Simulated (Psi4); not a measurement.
# A workflow on SeF (Selenium monofluoride)

We compute a geometry optimisation (UM06-2X/aug-cc-pVDZ), then the harmonic vibrations, then a single-point energy (UCCSD(T)/cc-pVDZ) of SeF (Selenium monofluoride). 

The calculation is run with Psi4 1.11.

### Step 1. The system as given

The species is SeF (2 atoms), meant as a doublet with charge 0. SMILES: `F[Se]`. The coordinates come from a PBE0-D4/def2-TZVP relaxation. The run starts from this shape.

Bond lengths: F1–Se2 1.737 Å.

### Step 2. A structure relaxation at UM06-2X/aug-cc-pVDZ (density fitting with def2-universal-jkfit) (run 1)

File fse.dat:

```
memory 1.6 GB

molecule {
  0 2
  F      0.00000000     0.00000000     0.06627270
  Se     0.00000000     0.00000000     3.34961514
  units bohr
  symmetry c1
}

set globals {
  reference uks
  geom_maxiter 60
  df_basis_scf def2-universal-jkfit
}

e_tot = optimize('m06-2x/aug-cc-pVDZ')
print_variables()
```

Run with:

```bash
$ psi4 fse.dat fse.out -n 1
```

fse.out:

```text
[...]
  Running in c1 symmetry.
[...]
  Nuclear repulsion =   93.197711049597373
[...]
  Multiplicity = 2
[...]
  Nalpha       = 22
  Nbeta        = 21
[...]
    Number of basis functions: 59
[...]
   @DF-UKS iter   1: -2501.12619707228168   -2.77678e+00   1.33161e-02 DIIS/ADIIS
[...]
   @DF-UKS iter  10: -2501.32514777459710   -9.09495e-13   4.70824e-09 DIIS
[...]
   @S^2 Observed:                7.549166465E-01
[...]
  @DF-UKS Final Energy: -2501.32514777459710
   => Energetics <=
    Nuclear Repulsion Energy =             91.8503410952410633
    One-Electron Energy =               -3664.0145695937353594
    Two-Electron Energy =                1116.8654810717864621
    DFT Exchange-Correlation Energy =     -46.0264003478897976
    Empirical Dispersion Energy =           0.0000000000000000
    VV10 Nonlocal Energy =                  0.0000000000000000
    Total Energy =                      -2501.3251477745970988
  UHF NO Occupations:
  HONO-2 :   20  A 1.9996835
  HONO-1 :   21  A 1.9983129
[...]
  -Total Gradient:
     Atom            X                  Y                   Z
    ------   -----------------  -----------------  -----------------
       1       -0.000000000000    -0.000000000000    -0.000216033475
       2       -0.000000000000     0.000000000000    -0.000181963716
[...]
```

On the terminal:

```text
Optimizer: Optimization complete!
```

Wall time 17 s (1 thread of Intel Xeon 6975P-C (Granite Rapids), shared host); peak memory 0.48 GiB.

After the run. Bond lengths: F1–Se2 1.763 Å.

### Step 3. The harmonic vibrations at UM06-2X/aug-cc-pVDZ (density fitting with def2-universal-jkfit) (run 2)

File job.dat:

```
memory 1600 MB

molecule {
  0 2
  F      0.000000     0.000000     0.014478
  Se     0.000000     0.000000     1.777435
}

set {
  basis aug-cc-pVDZ
  reference uks
  t 298.15
  rotational_symmetry_number 1
  df_basis_scf def2-universal-jkfit
}

e, wfn = frequency("m06-2x", return_wfn=True)
print_variables()
```

Run with:

```bash
$ psi4 -i job.dat -o job.out -n 1
```

job.out:

```text
[...]
  Running in c2v symmetry.
[...]
  Nuclear repulsion =   91.850355093754402
[...]
  Multiplicity = 2
[...]
  Nalpha       = 22
  Nbeta        = 21
[...]
    Number of basis functions: 59
[...]
   @DF-UKS iter   1: -2501.12851730161083   -2.81378e+00   2.31120e-02 ADIIS/DIIS
[...]
  Running in cs symmetry.
[...]
   @DF-UKS iter  13: -2501.32514777676261    0.00000e+00   1.91402e-09 DIIS
[...]
   @S^2 Observed:                7.549166400E-01
[...]
  @DF-UKS Final Energy: -2501.32514777676261
   => Energetics <=
    Nuclear Repulsion Energy =             91.8503483544079415
    One-Electron Energy =               -3664.0145838903154072
    Two-Electron Energy =                1116.8654881652128097
    DFT Exchange-Correlation Energy =     -46.0264004060675376
    Empirical Dispersion Energy =           0.0000000000000000
    VV10 Nonlocal Energy =                  0.0000000000000000
    Total Energy =                      -2501.3251477767626056
  UHF NO Occupations:
  HONO-2 :    5App 1.9996835
  HONO-1 :   16 Ap 1.9983129
[...]
  -Total Gradient:
     Atom            X                  Y                   Z
    ------   -----------------  -----------------  -----------------
       1        0.000000000000    -0.000000082720    -0.000215936950
       2        0.000000000000    -0.000000069742    -0.000182060477
[...]
  ==> Harmonic Vibrational Analysis <==
[...]
  Freq [cm^-1]                 716.5141
[...]
  IR activ [km/mol]            76.0051
[...]
  Total E_0, Enthalpy at 0 [K]                                                        -2501.32351544 [Eh]
[...]
  Total H, Enthalpy at  298.15 [K]                                                    -2501.32010460 [Eh]
[...]
  Total G, Gibbs energy at  298.15 [K]                                                -2501.34671380 [Eh]
[...]
```

Run time: 26 s. Hardware: 1 thread of Intel Xeon 6975P-C (Granite Rapids), shared host; peak memory 0.54 GiB.

### Step 4. The energy at UCCSD(T)/cc-pVDZ (run 3)

File input.inp:

```
memory 1600 mb

molecule geom {
  0 2
  F      0.000000     0.000000     0.014478
  Se     0.000000     0.000000     1.777435
}

set {
  basis cc-pVDZ
  reference uhf
  scf_type pk
  freeze_core true
}

energy("ccsd(t)")
print_variables()
```

Run with:

```bash
$ psi4 -i input.inp -o input.out -n 1
```

input.out:

```text
[...]
  Running in c2v symmetry.
[...]
  Nuclear repulsion =   91.850355093754402
[...]
  Multiplicity = 2
[...]
  Nalpha       = 22
  Nbeta        = 21
[...]
    Number of basis functions: 41
[...]
   @UHF iter   1: -2499.05297069951575   -3.32493e+00   2.77007e-02 DIIS/ADIIS
[...]
   @UHF iter  15: -2499.20587861038257   -1.81899e-12   2.89541e-09 DIIS
[...]
   @S^2 Observed:                7.587421999E-01
[...]
  @UHF Final Energy: -2499.20587861038257
   => Energetics <=
    Nuclear Repulsion Energy =             91.8503550937544020
    One-Electron Energy =               -3664.3710513681380689
    Two-Electron Energy =                1073.3148176640015663
    Total Energy =                      -2499.2058786103821149
  UHF NO Occupations:
  HONO-2 :    4 B1 1.9997762
  HONO-1 :   11 A1 1.9960487
  HONO-0 :    5 B1 1.0000000
  LUNO+0 :   12 A1 0.0039513
  LUNO+1 :    6 B1 0.0002238
[...]
 Multipole Moments:
 ------------------------------------------------------------------------------------
     Multipole            Electronic (a.u.)      Nuclear  (a.u.)        Total (a.u.)
 ------------------------------------------------------------------------------------
 L = 1.  Multiply by 2.5417464519 to convert [e a0] to [Debye]
 Dipole X            :          0.0000000            0.0000000            0.0000000
 Dipole Y            :          0.0000000            0.0000000            0.0000000
 Dipole Z            :          3.3696311           -2.4688826            0.9007485
 Magnitude           :                                                    0.9007485
[...]
      * MP2 total energy                      = -2499.500744860799387
[...]
      * CCSD total energy                     = -2499.515172200591223
[...]
      * CCSD(T) total energy                     = -2499.521816982321070
[...]
```

Run time: 7.5 s. Hardware: 1 thread of Intel Xeon 6975P-C (Granite Rapids), shared host; peak memory 0.38 GiB.

### Step 5. Summary of results

```
                                                                             quantity             value
                                  run 1, UM06-2X/aug-cc-pVDZ: total energy at the end    -2501.32515 Eh
                                            run 1, UM06-2X/aug-cc-pVDZ: dipole moment            1.60 D
                       run 1, UM06-2X/aug-cc-pVDZ: HOMO energy (highest over α and β)          -8.29 eV
                        run 1, UM06-2X/aug-cc-pVDZ: LUMO energy (lowest over α and β)          -3.46 eV
                                              run 1, UM06-2X/aug-cc-pVDZ: bond length           1.763 Å
                                                     run 1, UM06-2X/aug-cc-pVDZ: ⟨S²⟩             0.755
                                      run 2, UM06-2X/aug-cc-pVDZ: harmonic wavenumber          717 cm⁻¹
                                        run 2, UM06-2X/aug-cc-pVDZ: zero-point energy        4.3 kJ/mol
run 2, UM06-2X/aug-cc-pVDZ: ideal-gas entropy at 298.15 K (symmetry number 1 as used)  56.0 cal/(mol K)
                                                run 3, UCCSD(T)/cc-pVDZ: total energy    -2499.52182 Eh
  run 3, UCCSD(T)/cc-pVDZ: HOMO energy (Hartree–Fock orbitals) (highest over α and β)          -9.88 eV
   run 3, UCCSD(T)/cc-pVDZ: LUMO energy (Hartree–Fock orbitals) (lowest over α and β)          -0.25 eV
                run 3, UCCSD(T)/cc-pVDZ: correlation energy (10 core orbitals frozen)        -315.9 mEh
                                              run 3, UCCSD(T)/cc-pVDZ: (T) correction         -6.64 mEh
                           run 3, UCCSD(T)/cc-pVDZ: ⟨S²⟩ of the reference determinant             0.759
                                               run 3, UCCSD(T)/cc-pVDZ: T1 diagnostic             0.021
```

What this shows: The optimisation (run 1, UM06-2X/aug-cc-pVDZ) took 2 steps and changed the energy by -0.009 eV. The one mode (run 2, UM06-2X/aug-cc-pVDZ) is real, so the shape is a minimum at this level. The triples (run 3, UCCSD(T)/cc-pVDZ) make up 2.1 % of the correlation energy.
